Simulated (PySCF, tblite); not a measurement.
# C₆H₁₁BFN: geometry, infrared bands and NMR shifts

Wanted: the infrared bands and NMR shifts of C₆H₁₁BFN (`[BH3-][N+]#C/C(=C/F)C(C)C`), by calculation.

The runs use tblite 0.8.0 and PySCF 2.14.0, with density-fitted response routines of our own; the level of theory stands in each step. All values are computed, except where a source is named. Atoms count from 0, in the outputs and in this text.

### 1 The starting structure

20 atoms, charge 0, multiplicity 1; geometry from: force field or distance geometry start.

Bonds of the start (Å): B0–N1 1.51, N1–C2 1.15, C2–C3 1.44, C3–C4 1.34, C4–F5 1.35, C3–C6 1.47, C6–C7 1.51, C6–C8 1.50, B0–H9 1.20, B0–H10 1.17, B0–H11 1.18, C4–H12 1.09, C6–H13 1.13, C7–H14 1.09, C7–H15 1.12, C7–H16 1.11, C8–H17 1.11, C8–H18 1.10, C8–H19 1.11.

### 2 Relaxing the molecule with GFN2-xTB

Job settings and geometry (Å):

```
{"job": {"kind": "relax", "xc": "GFN2-xTB", "basis": "xTB"}, "charge": 0, "multiplicity": 1}
B      3.555100     0.190300    -0.575300
N      2.146000     0.154100    -0.027100
C      1.083600     0.094900     0.412900
C     -0.256900     0.019500     0.935700
C     -0.376200     0.039500     2.270000
F     -1.620700    -0.038900     2.798900
C     -1.471100    -0.102200     0.112500
C     -1.678600     1.103800    -0.771500
C     -1.454000    -1.337900    -0.740800
H      3.915700     1.334000    -0.640100
H      4.295900    -0.373900     0.129200
H      3.479600    -0.284000    -1.658500
H      0.504800     0.129000     2.913500
H     -2.396000    -0.177500     0.750400
H     -0.832600     1.358000    -1.413100
H     -2.542900     0.878300    -1.445000
H     -2.033100     1.926600    -0.120500
H     -2.467600    -1.494000    -1.164400
H     -1.108600    -2.222300    -0.187300
H     -0.747600    -1.186800    -1.582400
```

Run with:

```
$ OMP_NUM_THREADS=1 python probes_run.py task.json out
```

This one command runs all jobs of the session in turn.

Output:

```text
step      E/eV     max force
  0    -742.51525    1.732
  1    -742.61633    4.009
  2    -742.71112    1.361
  3    -742.77128    0.518
  4    -742.83330    0.402
  5    -742.86848    0.521
  6    -742.88394    0.365
  7    -742.89446    0.294
  8    -742.90466    0.275
  9    -742.91455    0.285
 10    -742.92049    0.216
 11    -742.92514    0.188
 12    -742.92996    0.228
 13    -742.93566    0.188
 14    -742.94198    0.205
 15    -742.94804    0.164
 16    -742.95304    0.191
 17    -742.95675    0.147
 18    -742.95958    0.127
 19    -742.96206    0.127
 20    -742.96442    0.138
 21    -742.96668    0.117
 22    -742.96871    0.089
 23    -742.97043    0.081
 24    -742.97186    0.094
 25    -742.97289    0.079
 26    -742.97355    0.063
 27    -742.97403    0.059
 28    -742.97451    0.060
 29    -742.97514    0.069
 30    -742.97587    0.060
 31    -742.97652    0.059
 32    -742.97710    0.060
 33    -742.97778    0.070
 34    -742.97878    0.096
 35    -742.98013    0.089
 36    -742.98161    0.098
 37    -742.98298    0.091
 38    -742.98437    0.103
 39    -742.98594    0.123
 40    -742.98751    0.088
 41    -742.98888    0.081
 42    -742.99005    0.068
 43    -742.99099    0.083
 44    -742.99165    0.065
 45    -742.99209    0.045
 46    -742.99242    0.048
 47    -742.99273    0.038
 48    -742.99301    0.041
 49    -742.99322    0.045
 50    -742.99340    0.043
 51    -742.99358    0.039
 52    -742.99381    0.039
 53    -742.99418    0.044
 54    -742.99435    0.042
 55    -742.99460    0.032
 56    -742.99478    0.029
 57    -742.99491    0.021
 58    -742.99498    0.015
 59    -742.99504    0.019
 60    -742.99511    0.026
 61    -742.99520    0.028
 62    -742.99530    0.025
 63    -742.99540    0.025
 64    -742.99552    0.025
 65    -742.99567    0.033
 66    -742.99589    0.042
 67    -742.99620    0.044
 68    -742.99654    0.041
 69    -742.99684    0.042
 70    -742.99708    0.041
 71    -742.99730    0.041
 72    -742.99753    0.037
 73    -742.99777    0.031
 74    -742.99794    0.028
 75    -742.99804    0.022
 76    -742.99809    0.013
 77    -742.99813    0.013
 78    -742.99816    0.012
 79    -742.99819    0.012
 80    -742.99822    0.011
 81    -742.99824    0.013
 82    -742.99827    0.014
 83    -742.99830    0.012
 84    -742.99833    0.012
 85    -742.99835    0.011
 86    -742.99837    0.010
 87    -742.99839    0.011
 88    -742.99841    0.006
```

Relaxation path: (not every step is listed)

```tsv
step	energy from step 0 (eV)	largest force (eV/Å)
0	0.0000	1.7323
1	-0.1011	4.0087
2	-0.1959	1.3609
3	-0.2560	0.5176
4	-0.3180	0.4018
5	-0.3532	0.5212
6	-0.3687	0.3651
7	-0.3792	0.2943
8	-0.3894	0.2748
15	-0.4328	0.1643
22	-0.4535	0.0887
29	-0.4599	0.0690
36	-0.4664	0.0982
43	-0.4757	0.0830
50	-0.4781	0.0431
57	-0.4797	0.0213
64	-0.4803	0.0249
71	-0.4820	0.0412
78	-0.4829	0.0115
83	-0.4830	0.0117
84	-0.4831	0.0124
85	-0.4831	0.0112
86	-0.4831	0.0105
87	-0.4831	0.0114
88	-0.4832	0.0065
```

Distances of close pairs at the start and the end, largest changes first:

```tsv
bond	before (Å)	after (Å)	change (Å)
B0–N1	1.512	1.449	-0.063
C3–C6	1.472	1.515	+0.043
C2–C3	1.441	1.399	-0.042
C6–H13	1.126	1.094	-0.032
C7–H15	1.119	1.087	-0.032
C6–C8	1.502	1.529	+0.027
B0–H10	1.168	1.192	+0.024
C8–H17	1.110	1.087	-0.022
```

The end geometry stands in the next job.

### 3 Vibrational analysis with GFN2-xTB

Job settings and geometry (Å):

```
{"job": {"kind": "ir", "xc": "GFN2-xTB", "basis": "xTB"}, "charge": 0, "multiplicity": 1}
B      3.287533     0.200436    -0.712931
N      2.006524     0.137448    -0.038638
C      0.984272     0.081394     0.499213
C     -0.294305     0.005793     1.061895
C     -0.434549     0.064081     2.391778
F     -1.634960    -0.002770     2.976415
C     -1.451794    -0.129782     0.094599
C     -1.551510     1.131058    -0.765009
C     -1.262889    -1.371350    -0.776944
H      3.566493     1.359746    -0.772102
H      4.057133    -0.404798    -0.033026
H      3.116874    -0.280114    -1.790757
H      0.369539     0.166703     3.105747
H     -2.369003    -0.236837     0.681440
H     -0.645474     1.265315    -1.352243
H     -2.396039     1.048863    -1.444484
H     -1.695619     2.011228    -0.142054
H     -2.113552    -1.487979    -1.443756
H     -1.182810    -2.266152    -0.163175
H     -0.361012    -1.281604    -1.379005
```

Output:

```text
mode    cm-1     km/mol
  1      -9.4      0.75
  2      34.3      0.10
  3      68.2      4.95
  4      92.5      6.49
  5     166.2      3.08
  6     194.4      0.37
  7     209.5      0.11
  8     215.7      0.03
  9     233.9      0.14
 10     244.9      8.33
 11     318.6      0.16
 12     388.7      0.21
 13     400.1      0.89
 14     458.0      4.82
 15     553.2      0.58
 16     589.2      1.97
 17     704.9     33.39
 18     772.6      7.62
 19     832.6     15.04
 20     846.6     15.65
 21     864.7    158.17
 22     952.6      4.67
 23     954.8     17.87
 24     985.7      0.18
 25    1078.9     71.24
 26    1092.8     27.50
 27    1120.6    183.51
 28    1137.5      3.07
 29    1150.1      5.60
 30    1156.0     15.13
 31    1178.4      0.89
 32    1222.7     21.32
 33    1286.4     23.62
 34    1300.7      1.52
 35    1323.2     14.35
 36    1407.1      5.18
 37    1420.8      2.10
 38    1489.3      0.96
 39    1490.9      1.38
 40    1498.7      7.48
 41    1501.8      5.79
 42    1645.7     79.75
 43    2321.2    328.59
 44    2399.8    151.37
 45    2425.1    165.15
 46    2436.4    270.98
 47    2959.5     15.13
 48    3032.9     16.35
 49    3036.9     15.44
 50    3037.7     15.52
 51    3039.4     45.45
 52    3045.3     14.10
 53    3048.0     43.07
 54    3082.5     25.75
```

Which atoms move in the most intense modes:

```tsv
cm⁻¹	km/mol	atoms
865	158.2	B0 23 %, C3 13 %
1079	71.2	H13 13 %
1121	183.5	C4 33 %, F5 27 %
1646	79.8	C3 50 %, C4 46 %
2321	328.6	C2 57 %, N1 40 %
2400	151.4	H9 81 %
2425	165.2	H11 49 %, H10 41 %
2436	271.0	H10 45 %, H11 39 %, H9 12 %
```

### 4 NMR shieldings: PBE0/pcSseg-1

The job, as its differences from that of step 3:

```diff
@@ -1,2 +1,2 @@
-{"job": {"kind": "ir", "xc": "GFN2-xTB", "basis": "xTB"}, "charge": 0, "multiplicity": 1}
+{"job": {"kind": "nmr", "xc": "PBE0", "basis": "pcSseg-1"}, "charge": 0, "multiplicity": 1}
 B      3.287533     0.200436    -0.712931
```

Method: GIAO PBE0/pcSseg-1 NMR shielding, non-relativistic, gas phase.

Output:

```text
coarse grid: 16576 points
cycle   1  E = -413.9420768814  dE =  1.230e+00  |g| = 6.721e-01  |ddm| = 3.934e+00
cycle   2  E = -413.6522612205  dE =  2.898e-01  |g| = 1.281e+00  |ddm| = 1.634e+00
cycle   3  E = -414.0493535584  dE = -3.971e-01  |g| = 2.473e-01  |ddm| = 1.176e+00
cycle   4  E = -414.0612465712  dE = -1.189e-02  |g| = 9.881e-02  |ddm| = 2.193e-01
cycle   5  E = -414.0630625583  dE = -1.816e-03  |g| = 2.738e-02  |ddm| = 7.036e-02
cycle   6  E = -414.0632368030  dE = -1.742e-04  |g| = 7.339e-03  |ddm| = 2.543e-02
cycle   7  E = -414.0632490877  dE = -1.228e-05  |g| = 2.790e-03  |ddm| = 8.684e-03
cycle   8  E = -414.0632509573  dE = -1.870e-06  |g| = 6.638e-04  |ddm| = 3.134e-03
final grid: 160144 points
cycle   9  E = -414.1213584559  dE = -5.678e-05  |g| = 8.962e-03  |ddm| = 4.725e-02
cycle  10  E = -414.1213503269  dE =  8.129e-06  |g| = 1.110e-02  |ddm| = 1.791e-02
cycle  11  E = -414.1213782340  dE = -2.791e-05  |g| = 2.014e-03  |ddm| = 1.060e-02
cycle  12  E = -414.1213790438  dE = -8.097e-07  |g| = 3.818e-04  |ddm| = 2.076e-03
cycle  13  E = -414.1213790736  dE = -2.987e-08  |g| = 1.860e-04  |ddm| = 4.057e-04
cycle  14  E = -414.1213790797  dE = -6.041e-09  |g| = 8.761e-05  |ddm| = 1.557e-04
cycle  15  E = -414.1213790812  dE = -1.545e-09  |g| = 2.313e-05  |ddm| = 7.606e-05
cycle  16  E = -414.1213790813  dE = -1.206e-10  |g| = 5.435e-06  |ddm| = 2.224e-05
converged SCF energy = -414.1213790813

GIAO shielding tensors (ppm)
atom      isotropic    diamagn.    paramagn.     s11        s22        s33       span
  0 B      143.504     194.098     -50.594    132.528    132.799    165.186     32.658
  1 N        7.391     330.270    -322.879   -139.798    -93.814    255.785    395.583
  2 C       76.275     268.312    -192.037    -13.796    -12.222    254.843    268.640
  3 C       71.735     262.589    -190.854    -32.949    109.632    138.522    171.471
  4 C       15.133     245.828    -230.696    -84.136     47.257     82.276    166.411
  5 F      260.370     470.952    -210.582    153.070    211.847    416.192    263.123
  6 C      155.674     244.497     -88.824    138.547    161.070    167.404     28.857
  7 C      162.860     248.165     -85.305    146.395    156.151    186.033     39.637
  8 C      163.576     248.348     -84.771    148.570    156.201    185.957     37.387
  9 H       29.588      29.926      -0.338     26.266     28.655     33.844      7.578
 10 H       29.671      29.488       0.183     26.325     28.646     34.043      7.718
 11 H       29.628      30.677      -1.049     26.142     29.068     33.675      7.533
 12 H       24.219      28.951      -4.731     21.209     23.538     27.911      6.702
 13 H       28.566      32.364      -3.798     24.800     27.007     33.892      9.092
 14 H       30.431      31.361      -0.930     26.372     30.106     34.814      8.442
 15 H       30.456      29.824       0.632     26.244     27.686     37.437     11.192
 16 H       30.558      30.288       0.270     26.458     28.048     37.168     10.710
 17 H       30.445      29.861       0.583     26.183     27.723     37.429     11.246
 18 H       30.556      30.403       0.153     26.578     27.878     37.212     10.634
 19 H       30.426      31.561      -1.135     26.401     30.045     34.832      8.431
```

It took 78 s on 1 thread of Arm Neoverse N1, shared host; peak memory 0.94 GiB.

The references, computed at this level on geometries of the same kind, shield at (ppm): 1H TMS 31.72, 13C TMS 186.9, 19F CFCl3 170.9, 15N NH3 267.7, 11B BF3·OEt2 100.1. Their shielding less the atom's gives the shift. The references are single molecules in the gas phase, so shifts against H2O, NH3, PH3, H3PO4 or CFCl3 are not on the usual liquid scales and can be off by tens of ppm. Atoms listed in one row are averaged.

```tsv
atoms	environment	σ (ppm)	δ (ppm)	δ scaled to CDCl3
C4	alkene CH	15.1	171.8	165.8
C3	fully substituted alkene carbon	71.7	115.2	110.5
C2	nitrilium-type carbon	76.3	110.6	106.1
C6	allylic sp3 CH	155.7	31.3	28.6
C7, C8	methyl carbon	163.2	23.7	21.2
H12	hydrogen on an alkene CH	24.22	7.50	7.17
H13	hydrogen on an allylic sp3 CH	28.57	3.15	3.08
H9, H10, H11	hydrogen on a boron bonded to N	29.63	2.09	–
H14, H15, H16, H17, H18, H19	hydrogen on a methyl carbon	30.48	1.24	1.27
B0	boron bonded to N, 3 H	143.5	-43.4	–
N1	donor nitrogen of a Lewis adduct	7.4	260.3	–
F5	vinylic fluorine	260.4	-89.4	–
```

The scaled column applies a straight-line fit of computed shieldings to shifts measured in CDCl3, and one for carbons that bear F (root-mean-square error 0.16 ppm for H, 1.9 ppm for C).

The run also stored atomic charges by several schemes (e):

```tsv
atoms	Mulliken	IAO	Hirshfeld	ESP fit
B0	-0.12	-0.42	-0.10	-0.17
N1	-0.26	0.04	0.01	0.01
C2	0.39	0.18	0.15	0.21
C3	-0.34	-0.08	0.00	-0.28
C4	0.40	0.19	0.09	0.09
F5	-0.25	-0.24	-0.05	-0.13
C6	-0.28	-0.09	-0.01	0.55
C7, C8	-0.20	-0.42	-0.12	-0.63
```

Mayer bond orders: B0–N1 0.82, N1–C2 2.48, C2–C3 1.05, C3–C4 1.77, C4–F5 0.98, C3–C6 0.97, C6–C7 1.02, C6–C8 1.03.

The fields below are evaluated on a grid from the run's orbitals.

Frontier orbitals at PBE0/pcSseg-1, with the share of their density that lies nearest to each atom:

```tsv
orbital	energy (eV)	lies on
HOMO	-7.44	H9 33 %; H10 14 %; B0 12 %
LUMO	-2.06	C4 31 %; N1 16 %; C2, C3 about 15 % each
```

ELF in a plane through or near 10 of the atoms.

Ten even steps from '0' (0.00) to '9' (1.00):
```
0000000000000000000000000000
0000000000000000000000000000
0000000000000000000000000000
0000000000000000000000000000
0000000000000000000000000000
0000026740000000000000000000
0000199994000000000000000000
0000199992000000000000000000
0000159962220003541000000000
0000230268775104127860000000
0003797383541859669994000000
0004898257841832627881000000
0001464013665468500000000000
0000000000110243368730000000
0000000000003993663730000000
0000000000019996278610000000
0000000000005990023100000000
0000000000000010000000000000
0000000000000000000000000000
0000000000000000000000000000
```
The map spans 13.2 Å across and 11.5 Å up, centred on the molecule. Atoms in the plane (x, y in Å): B0 (-3.4, 0.2), N1 (-2.0, -0.3), C2 (-0.9, -0.6), C3 (0.4, -1.0), C4 (0.8, -2.3), F5 (2.0, -2.7), C6 (1.5, 0.1), H11 (-3.3, 1.4), H12 (0.1, -3.1), H13 (2.5, -0.3).

On the surface of density 0.002 e/bohr³ the electrostatic potential runs from -1.48 to 1.85 V.

### 5 Summary of results

| quantity | value |
| --- | --- |
| strongest single infrared mode (GFN2-xTB) | 2321 cm⁻¹, 329 km/mol |
| zero-point energy (GFN2-xTB) | 97.9 kcal/mol |
| 13C shifts against TMS (PBE0/pcSseg-1, means over atoms taken as alike) | 171.8, 115.2, 110.6, 31.3, 23.7 ppm |
| 1H shifts against TMS (PBE0/pcSseg-1, means over atoms taken as alike) | 7.50, 3.15, 2.09, 1.24 ppm |
| 11B shifts against BF3·OEt2 (PBE0/pcSseg-1) | -43.4 ppm |
| 15N shifts against NH3 (PBE0/pcSseg-1) | 260.3 ppm |
| 19F shifts against CFCl3 (PBE0/pcSseg-1) | -89.4 ppm |
| surface potential, least and greatest | -1.48 V and 1.85 V |

The optimisation took 88 steps and gained 0.483 eV; among the close pairs (by a distance rule), B0–N1 changed most, from 1.512 to 1.449 Å. The lowest mode is slightly imaginary (9i cm⁻¹), a soft motion within the noise of the Hessian, so the minimum is not strictly shown. The strongest single mode, at 2321 cm⁻¹, moves mainly C2 and N1. GFN2-xTB is a fitted tight-binding method: band positions and strengths are rough. Its intensities can rank the bands wrongly. H12 (hydrogen on an alkene CH) lies farthest downfield among hydrogen, at 7.50 ppm; attached to an sp2 carbon and in the plane of the double bond. At PBE0/pcSseg-1: The largest span, 396 ppm, is at N1, where the paramagnetic term is -323 ppm. At PBE0/pcSseg-1, counted by nearest atom on the grid, the HOMO lies on H9 33 %; H10 14 %, the LUMO on C4 31 %; N1 16 %.
